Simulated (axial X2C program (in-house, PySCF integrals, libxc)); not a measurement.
# McF⁺ in a model world with the speed of light multiplied by 2: from the state search to constants

Aim: find the lowest determinant of McF⁺, scan the bond at several levels and fit the constants, once spin-free and once with spin–orbit coupling.

Computed with an in-house X2C program for linear molecules on PySCF integrals. Level: all-electron X2C, Mc dyall-v2z, F dyall-v2z.

All values are calculated.

## Step 1: Input

task.json

```json
{"zs": [115, 9], "q": 1, "bas": ["dyall-v2z", "dyall-v2z"], "levels": ["PBE0", "HF", "B3LYP", "BHandHLYP"], "cc": false, "r0": 2.26, "npts": 10, "nst": 2, "ntry": 6, "opt": {"cfac": 2}}
```

Keys: zs atomic numbers; q charge; bas basis sets; levels methods (HF also brings MP2); cc coupled cluster on or off; r0 starting distance in Å; npts points asked for on the curve; nst determinants followed; ntry starts of the search; cfac factor on the speed of light (100 gives the non-relativistic limit).

Launch:

```sh
$ python so2c_b.py task.json out
```

Spin-free means the one-electron spin-free X2C Hamiltonian; two-component (2c) means X2C with spin–orbit coupling and atomic mean-field two-electron Coulomb and Gaunt terms; the speed of light was multiplied by 2, so these are model numbers, not those of the real molecule. Basis: Mc dyall-v2z contracted to [11s12p10d6f], F dyall-v2z contracted to [5s4p1d]; Gaussian nuclei, density fitting. Masses: Mc 290.000 u, F 18.998 u.

Notation: σ, π±, δ± give the projection m of an orbital's angular momentum (0, ±1, ±2), α and β its spin, Λ and M_S the sums; ω is the projection of a spinor's total angular momentum and Ω the sum. Logs are in hartree.

The results follow Hamiltonian by Hamiltonian and level by level.

## Step 2: Which state to follow

PBE0 moves the distance from 2.260 Å to 2.104 Å and compares determinants there.

Spin-free determinants:

```json
{"ΔE (eV)": "0.00", "state": "M_S = 1/2, Λ = 1", "open shells": "beyond closed shells: π+α"}
{"ΔE (eV)": "2.56", "state": "M_S = 1/2, Λ = 0", "open shells": "beyond closed shells: σα"}
{"ΔE (eV)": "3.89", "state": "M_S = 3/2, Λ = 0", "open shells": "beyond closed shells: σα, π+α, π-α"}
{"ΔE (eV)": "4.61", "state": "M_S = 1/2, Λ = 0", "open shells": "beyond closed shells: σβ, π+α, π-α"}
{"ΔE (eV)": "5.06", "state": "M_S = 1/2, Λ = 2", "open shells": "beyond closed shells: σα, π+α, π+β"}
{"ΔE (eV)": "5.06", "state": "M_S = 1/2, Λ = 0", "open shells": "beyond closed shells: σα, π+β, π-α"}
{"ΔE (eV)": "5.27", "state": "M_S = 3/2, Λ = 1", "open shells": "beyond closed shells: 2 × π+α, π+β, 2 × π-α"}
```

Two-component determinants:

| ΔE (eV) | state | open shells |
| --- | --- | --- |
| 0.00 | Ω = 1/2 | excess of +ω over −ω: ω = 1/2 |
| 0.60 | Ω = 3/2 | excess of +ω over −ω: ω = 3/2 |
| 4.88 | Ω = 1/2 | excess of +ω over −ω: 2 × ω = -1/2, ω = 3/2 |
| 5.30 | Ω = 5/2 | excess of +ω over −ω: 2 × ω = 1/2, ω = 3/2 |
| 5.53 | Ω = 5/2 | excess of +ω over −ω: ω = -1/2, 2 × ω = 3/2 |
| 5.67 | Ω = 3/2 | excess of +ω over −ω: ω = 3/2 |
| 6.28 | Ω = 7/2 | excess of +ω over −ω: ω = 1/2, 2 × ω = 3/2 |

## Step 3: PBE0, spin-free

State followed: M_S = 1/2, Λ = 1 (beyond closed shells: π+α). The scan is laid around 2.104 Å, a first estimate of the minimum, and this SCF restarts from the orbitals of the search.

The SCF at the reference distance of 2.104 Å:

```text
spin-free X2C-1e  PBE0
basis functions 161  fitting functions 987  grid points 5080
iter        total energy     max residual
   1     -44957.990644248     3.21e-05
   2     -44957.990644258     2.44e-05
   3     -44957.990644260     2.12e-05
   4     -44957.990644262     4.27e-06
   5     -44957.990644262     6.58e-07
converged
one-electron -61770.33095517  Coulomb 17209.86251473  exact exchange -162.68516859  xc functional -495.14996931  nuclear repulsion 260.31293408
```

Along the bond, energies from the lowest point:

```
R (Å)  E (eV)  μ (D)  HOMO (eV)  LUMO (eV)  iterations
1.831  1.2305  -2.14     -11.80     -10.08           9
1.915  0.4845  -2.62     -11.94     -10.21           9
1.978  0.1778  -2.96     -12.04     -10.30           9
2.041  0.0298  -3.30     -12.13     -10.39           9
2.104  0.0000  -3.62     -12.22     -10.48           5
2.178  0.0745  -3.97     -12.32     -10.58           9
2.251  0.2324  -4.31     -12.42     -10.68          10
2.346  0.5158  -4.71     -12.53     -10.79          11
2.462  0.9325  -5.16     -12.66     -10.92          11
2.630  1.5899  -5.70     -12.82     -11.09          12
```

Dipoles are positive if F is the positive end and refer to the centre of mass.

Outer orbitals at the reference distance:

```json
{"symmetry": "σα", "occupied": "yes", "ε (eV)": "-20.60", "atomic character": "70% Mc s, 27% F p, 2% F s"}
{"symmetry": "σβ", "occupied": "yes", "ε (eV)": "-19.95", "atomic character": "61% Mc s, 35% F p, 3% F s"}
{"symmetry": "π+α", "occupied": "yes", "ε (eV)": "-16.95", "atomic character": "93% F p, 6% Mc p"}
{"symmetry": "π-α", "occupied": "yes", "ε (eV)": "-16.73", "atomic character": "93% F p, 5% Mc p"}
{"symmetry": "π+β", "occupied": "yes", "ε (eV)": "-16.67", "atomic character": "94% F p, 4% Mc p"}
{"symmetry": "π-β", "occupied": "yes", "ε (eV)": "-16.67", "atomic character": "94% F p, 4% Mc p"}
{"symmetry": "σα", "occupied": "yes", "ε (eV)": "-16.66", "atomic character": "60% F p, 21% Mc s, 16% Mc p"}
{"symmetry": "σβ", "occupied": "yes", "ε (eV)": "-16.38", "atomic character": "52% F p, 30% Mc s, 16% Mc p"}
{"symmetry": "π+α", "occupied": "yes", "ε (eV)": "-12.22", "atomic character": "94% Mc p, 6% F p"}
{"symmetry": "π-α", "occupied": "no", "ε (eV)": "-10.48", "atomic character": "94% Mc p, 6% F p"}
{"symmetry": "π-β", "occupied": "no", "ε (eV)": "-9.66", "atomic character": "95% Mc p, 4% F p"}
{"symmetry": "π+β", "occupied": "no", "ε (eV)": "-9.66", "atomic character": "95% Mc p, 4% F p"}
{"symmetry": "σα", "occupied": "no", "ε (eV)": "-7.88", "atomic character": "75% Mc p, 11% F p, 9% Mc d"}
```

PBE0 fields in the half plane through the axis: z from -2.4 to 4.5 Å across, distance from the axis 0.15 to 2.25 Å upwards; Mc lies at z = 0 and F at z = 2.104 Å; the ELF is damped to zero where the density is low.

log10 density (e/bohr³). Ten even steps from '0' (-7.42 ) to '9' (2.12 ):
```
333444444444443333221100
334445555554444443332110
344455555555544444433210
344555666655555555443321
445556666666556665544321
445566677766666666554332
445566788876667776654432
455567789877677877654432
```

ELF. Ten even steps from '0' (0.00 ) to '9' (0.86 ):
```
000023566531000000000000
000257887753000000000000
002578777653100000000000
014777655443101221000000
025765433332125654200000
036654467642158987410000
036654764672279998620000
146645766673297289730000
```

Re = 2.091 Å, ωe = 596 cm⁻¹, ωexe = 2.11 cm⁻¹, Be = 0.2162 cm⁻¹, De = 3.75 eV, μ = -3.55 D.

## Step 4: HF, spin-free

The SCF at the reference distance of 2.104 Å:

```text
spin-free X2C-1e  HF
basis functions 161  fitting functions 987  grid points 5080
iter        total energy     max residual
   1     -44950.896180730     1.02e+00
   2     -44950.937620401     9.91e-03
   3     -44950.938871058     9.36e-03
   4     -44950.939407938     2.00e-03
   5     -44950.939467494     5.41e-04
   6     -44950.939480035     2.43e-04
   7     -44950.939483688     1.72e-04
   8     -44950.939484862     1.06e-04
   9     -44950.939485483     5.14e-05
  10     -44950.939485635     2.35e-05
  11     -44950.939485665     1.59e-05
  12     -44950.939485670     5.65e-06
  13     -44950.939485671     2.86e-06
converged
one-electron -61766.29366976  Coulomb 17205.91147393  exact exchange -650.87022392  xc functional 0.00000000  nuclear repulsion 260.31293408
```

Re = 2.067 Å, ωe = 634 cm⁻¹, ωexe = 2.13 cm⁻¹, Be = 0.2213 cm⁻¹, De = 1.71 eV, μ = -4.01 D.

## Step 5: B3LYP, spin-free

Output at 2.104 Å:

```text
spin-free X2C-1e  B3LYP
basis functions 161  fitting functions 987  grid points 5080
iter        total energy     max residual
   1     -44958.615349577     9.85e-02
   2     -44958.616520932     3.16e-03
   3     -44958.616367317     6.16e-03
   4     -44958.616551837     2.65e-03
   5     -44958.616585975     7.23e-04
   6     -44958.616588706     4.25e-05
   7     -44958.616588750     3.60e-05
   8     -44958.616588762     9.99e-06
   9     -44958.616588763     5.11e-06
converged
one-electron -61769.79397625  Coulomb 17209.31477535  exact exchange -130.14345027  xc functional -528.30687167  nuclear repulsion 260.31293408
```

Re = 2.107 Å, ωe = 581 cm⁻¹, ωexe = 2.09 cm⁻¹, Be = 0.2129 cm⁻¹, De = 3.90 eV, μ = -3.61 D.

## Step 6: BHandHLYP, spin-free

The SCF at the reference distance of 2.104 Å:

```text
spin-free X2C-1e  BHandHLYP
basis functions 161  fitting functions 987  grid points 5080
iter        total energy     max residual
   1     -44958.339968063     3.22e-01
   2     -44958.343136260     1.28e-02
   3     -44958.341775880     2.17e-02
   4     -44958.344126731     4.11e-04
   5     -44958.344130266     4.07e-04
   6     -44958.344131411     1.10e-04
   7     -44958.344131762     5.86e-05
   8     -44958.344131858     1.72e-05
   9     -44958.344131869     9.41e-06
  10     -44958.344131870     2.55e-06
converged
one-electron -61769.05461387  Coulomb 17208.61794358  exact exchange -325.39729660  xc functional -332.82309906  nuclear repulsion 260.31293408
```

Re = 2.080 Å, ωe = 614 cm⁻¹, ωexe = 2.1 cm⁻¹, Be = 0.2184 cm⁻¹, De = 3.35 eV, μ = -3.83 D.

## Step 7: MP2, spin-free

Correlated methods: 21 electrons correlated (frozen shells, counted by type: Mc 6 s, 5 p, 3 d, 2 f; F 1 s), 117 virtual spinors in MP2.

MP2: Re = 2.097 Å, ωe = 593 cm⁻¹, Be = 0.215 cm⁻¹, De = 3.59 eV.

## Step 8: The spin-free curves together

Energy (eV) of the followed determinant, spin-free, from each level's lowest point:

```csv
R (Å),PBE0,HF,MP2,B3LYP,BHandHLYP
1.831,1.231,1.093,1.292,1.356,1.174
1.915,0.485,0.385,0.520,0.565,0.441
1.978,0.178,0.112,0.199,0.229,0.147
2.041,0.030,0.000,0.039,0.054,0.014
2.104,0.000,0.008,0.000,0.000,0.000
2.178,0.074,0.127,0.065,0.049,0.094
2.251,0.232,0.328,0.216,0.185,0.272
2.346,0.516,0.667,0.491,0.443,0.581
2.462,0.933,1.149,0.901,0.832,1.029
2.630,1.590,1.913,1.604,1.458,1.731
```

## Step 9: PBE0, 2c

State followed: Ω = 1/2 (excess of +ω over −ω: ω = 1/2). The scan is laid around 2.104 Å, a first estimate of the minimum, and this SCF restarts from the orbitals of the search.

Output at 2.104 Å:

```text
two-component X2C + atomic mean field  PBE0
basis functions 161  fitting functions 987  grid points 5080
iter        total energy     max residual
   1     -44953.520302483     9.58e-06
   2     -44953.520302484     9.89e-06
converged
one-electron -61747.76572921  Coulomb 17206.72332094  exact exchange -162.65952671  xc functional -495.09452031  nuclear repulsion 260.31293408  atomic mean-field constant -15.03678127
```

Along the bond, energies from the lowest point:

```
R (Å)  E (eV)  μ (D)  HOMO (eV)  LUMO (eV)  iterations
1.831  1.2568  -2.18     -12.05      -9.76           9
1.915  0.5025  -2.66     -12.19      -9.88           9
1.978  0.1897  -3.00     -12.29      -9.98           9
2.041  0.0357  -3.34     -12.39     -10.06           9
2.104  0.0000  -3.66     -12.49     -10.15           2
2.178  0.0676  -4.02     -12.59     -10.25          10
2.251  0.2188  -4.36     -12.69     -10.34          10
2.346  0.4934  -4.76     -12.81     -10.45          11
2.462  0.8991  -5.21     -12.94     -10.57          11
2.630  1.5379  -5.72     -13.10     -10.72          13
```

Dipoles are positive if F is the positive end and refer to the centre of mass.

Outer spinors at the reference distance:

```tsv
ω	occupied	ε (eV)	atomic character	λ mixture
-1/2	yes	-20.52	70% Mc s, 26% F p, 2% F s	100% σ
1/2	yes	-19.88	61% Mc s, 36% F p, 3% F s	100% σ
1/2	yes	-16.91	91% F p, 7% Mc p	98% π, 2% σ
-3/2	yes	-16.66	94% F p, 5% Mc p	100% π
-1/2	yes	-16.59	86% F p, 8% Mc p, 4% Mc s	81% π, 19% σ
3/2	yes	-16.59	94% F p, 4% Mc p	100% π
-1/2	yes	-16.57	67% F p, 17% Mc s, 13% Mc p	81% σ, 19% π
1/2	yes	-16.32	53% F p, 30% Mc s, 16% Mc p	98% σ, 2% π
1/2	yes	-12.49	92% Mc p, 7% F p	98% π, 2% σ
-3/2	no	-10.15	94% Mc p, 5% F p	100% π
-1/2	no	-9.93	93% Mc p, 6% F p	98% π, 2% σ
3/2	no	-9.35	95% Mc p, 4% F p	100% π
-1/2	no	-7.77	76% Mc p, 11% F p, 9% Mc d	98% σ, 2% π
```

PBE0 fields in the half plane through the axis: z from -2.4 to 4.5 Å across, distance from the axis 0.15 to 2.25 Å upwards; Mc lies at z = 0 and F at z = 2.104 Å; the ELF is damped to zero where the density is low.

log10 density (e/bohr³). Ten even steps from '0' (-7.43 ) to '9' (2.12 ):
```
333444444444443333221100
334445555554444443332210
344455555555544444433210
344555666655555555443321
445556666666556665544322
445566677766666666554332
445566788876667776654432
455567789877677877654432
```

ELF. Ten even steps from '0' (0.00 ) to '9' (0.86 ):
```
000013555531000000000000
000257887752000000000000
002578777653100000000000
014777655443101221000000
025765433332125654200000
036654467642158987410000
146654664673279998620000
146645766673297289730000
```

Re = 2.095 Å, ωe = 591 cm⁻¹, ωexe = 2.13 cm⁻¹, Be = 0.2154 cm⁻¹, De = 3.58 eV, μ = -3.61 D.

## Step 10: HF, 2c

Output at 2.104 Å:

```text
two-component X2C + atomic mean field  HF
basis functions 161  fitting functions 987  grid points 5080
iter        total energy     max residual
   1     -44946.404362312     1.02e+00
   2     -44946.445725448     9.77e-03
   3     -44946.446972114     9.18e-03
   4     -44946.447494711     2.02e-03
   5     -44946.447555158     5.68e-04
   6     -44946.447568417     2.65e-04
   7     -44946.447572464     2.20e-04
   8     -44946.447573724     9.85e-05
   9     -44946.447574317     4.60e-05
  10     -44946.447574437     2.33e-05
  11     -44946.447574467     1.63e-05
  12     -44946.447574475     7.43e-06
  13     -44946.447574476     3.18e-06
  14     -44946.447574476     4.80e-07
converged
one-electron -61743.74532271  Coulomb 17202.78877698  exact exchange -650.76718155  xc functional 0.00000000  nuclear repulsion 260.31293408  atomic mean-field constant -15.03678127
```

Re = 2.071 Å, ωe = 628 cm⁻¹, ωexe = 2.13 cm⁻¹, Be = 0.2205 cm⁻¹, De = 1.82 eV, μ = -4.08 D.

## Step 11: B3LYP, 2c

The SCF at the reference distance of 2.104 Å:

```text
two-component X2C + atomic mean field  B3LYP
basis functions 161  fitting functions 987  grid points 5080
iter        total energy     max residual
   1     -44954.148182705     9.78e-02
   2     -44954.149352741     3.19e-03
   3     -44954.149201587     6.13e-03
   4     -44954.149385231     2.62e-03
   5     -44954.149418293     7.22e-04
   6     -44954.149421019     4.15e-05
   7     -44954.149421064     3.59e-05
   8     -44954.149421076     9.87e-06
   9     -44954.149421077     4.80e-06
converged
one-electron -61747.23221094  Coulomb 17206.17911599  exact exchange -130.12295469  xc functional -528.24952425  nuclear repulsion 260.31293408  atomic mean-field constant -15.03678127
```

Re = 2.112 Å, ωe = 575 cm⁻¹, ωexe = 2.11 cm⁻¹, Be = 0.2121 cm⁻¹, De = 3.54 eV, μ = -3.67 D.

## Step 12: BHandHLYP, 2c

Output at 2.104 Å:

```text
two-component X2C + atomic mean field  BHandHLYP
basis functions 161  fitting functions 987  grid points 5080
iter        total energy     max residual
   1     -44953.863699956     3.21e-01
   2     -44953.866876115     1.26e-02
   3     -44953.865570328     2.13e-02
   4     -44953.867839982     4.16e-04
   5     -44953.867843152     3.46e-04
   6     -44953.867844178     9.33e-05
   7     -44953.867844429     3.69e-05
   8     -44953.867844489     1.15e-05
   9     -44953.867844497     7.70e-06
  10     -44953.867844498     2.39e-06
converged
one-electron -61746.49935534  Coulomb 17205.48859009  exact exchange -325.34591168  xc functional -332.78732037  nuclear repulsion 260.31293408  atomic mean-field constant -15.03678127
```

Re = 2.085 Å, ωe = 608 cm⁻¹, ωexe = 2.12 cm⁻¹, Be = 0.2176 cm⁻¹, De = 3.02 eV, μ = -3.89 D.

## Step 13: MP2, 2c

Correlated methods: 21 electrons correlated (frozen shells, counted by type: Mc 6 s, 5 p, 3 d, 2 f; F 1 s), 117 virtual spinors in MP2.

MP2: Re = 2.101 Å, ωe = 589 cm⁻¹, Be = 0.2143 cm⁻¹, De = 3.51 eV.

## Step 14: A higher determinant, 2c

State: Ω = 3/2 (excess of +ω over −ω: ω = 3/2).

Output at the reference distance:

```text
two-component X2C + atomic mean field  PBE0
basis functions 161  fitting functions 987  grid points 5080
iter        total energy     max residual
   1     -44953.498307096     2.21e-05
   2     -44953.498307105     2.55e-05
   3     -44953.498307109     1.37e-05
   4     -44953.498307110     7.39e-06
converged
one-electron -61746.85718757  Coulomb 17205.82296029  exact exchange -162.65599361  xc functional -495.08423903  nuclear repulsion 260.31293408  atomic mean-field constant -15.03678127
```

```csv
R (Å),E above the lowest PBE0 point (eV)
1.831,1.818
1.915,1.077
1.978,0.773
2.041,0.627
2.104,0.599
2.178,0.674
2.251,0.833
2.346,1.116
2.462,1.530
```

Re = 2.090 Å, ωe = 596 cm⁻¹, ωexe = 2.14 cm⁻¹, Be = 0.2164 cm⁻¹, μ = -3.46 D. Te = 0.60 eV.

## Step 15: The 2c curves together

Energy (eV) of the followed determinant, 2c, from each level's lowest point:

| R (Å) | PBE0 | HF | MP2 | B3LYP | BHandHLYP |
| --- | --- | --- | --- | --- | --- |
| 1.831 | 1.257 | 1.114 | 1.316 | 1.383 | 1.202 |
| 1.915 | 0.503 | 0.397 | 0.537 | 0.584 | 0.460 |
| 1.978 | 0.190 | 0.118 | 0.210 | 0.241 | 0.160 |
| 2.041 | 0.036 | 0.000 | 0.045 | 0.060 | 0.020 |
| 2.104 | 0.000 | 0.002 | 0.000 | 0.000 | 0.000 |
| 2.178 | 0.068 | 0.113 | 0.059 | 0.042 | 0.086 |
| 2.251 | 0.219 | 0.308 | 0.204 | 0.170 | 0.257 |
| 2.346 | 0.493 | 0.637 | 0.473 | 0.419 | 0.556 |
| 2.462 | 0.899 | 1.106 | 0.881 | 0.797 | 0.992 |
| 2.630 | 1.538 | 1.872 | 1.674 | 1.404 | 1.666 |

The whole job took 2.6 min on 1 thread of Arm Neoverse N1, shared host; peak memory 0.32 GiB.

## Step 16: Constants

Lowest determinant that the search found at its distance, spin-free: M_S = 1/2, Λ = 1 (beyond closed shells: π+α).

Lowest determinant that the search found at its distance, 2c: Ω = 1/2 (excess of +ω over −ω: ω = 1/2).

| Hamiltonian | level | Re (Å) | ωe (cm⁻¹) | De (eV) | μ (D) |
| --- | --- | --- | --- | --- | --- |
| spin-free | PBE0 | 2.091 | 596 | 3.75 | -3.55 |
| spin-free | HF | 2.067 | 634 | 1.71 | -4.01 |
| spin-free | MP2 | 2.097 | 593 | 3.59 | n/a |
| spin-free | B3LYP | 2.107 | 581 | 3.90 | -3.61 |
| spin-free | BHandHLYP | 2.080 | 614 | 3.35 | -3.83 |
| 2c | PBE0 | 2.095 | 591 | 3.58 | -3.61 |
| 2c | HF | 2.071 | 628 | 1.82 | -4.08 |
| 2c | MP2 | 2.101 | 589 | 3.51 | n/a |
| 2c | B3LYP | 2.112 | 575 | 3.54 | -3.67 |
| 2c | BHandHLYP | 2.085 | 608 | 3.02 | -3.89 |

Dipoles are positive if F is the positive end and refer to the centre of mass.

Time per point (s) on 1 thread of Arm Neoverse N1, shared host (2c runs); the times are rough: PBE0 0.96, HF 1, MP2 1.2, B3LYP 1, BHandHLYP 1.1.

At MP2, going from spin-free to two-component changes Re by +4 mÅ, ωe by -0.8 %; the spin-free picture holds up (part of it comes from the scalar share of the two-electron terms). It costs about 1.8 times the time. De moves by -0.08 eV; both De rest on single-determinant atoms, which can miss part of an open shell's spin–orbit lowering.

De refers to Mc+ + F, each in the lowest determinant found, which need not be this curve's own limit. Each curve is one determinant whose occupation by symmetry is held fixed; it was picked as the lowest of a PBE0 search that is not exhaustive. De is counted from the lowest determinant-based energies of the atoms at the same level, without counterpoise correction. Density functionals use the spin component along the axis (collinear). These are model numbers, with the speed of light changed.
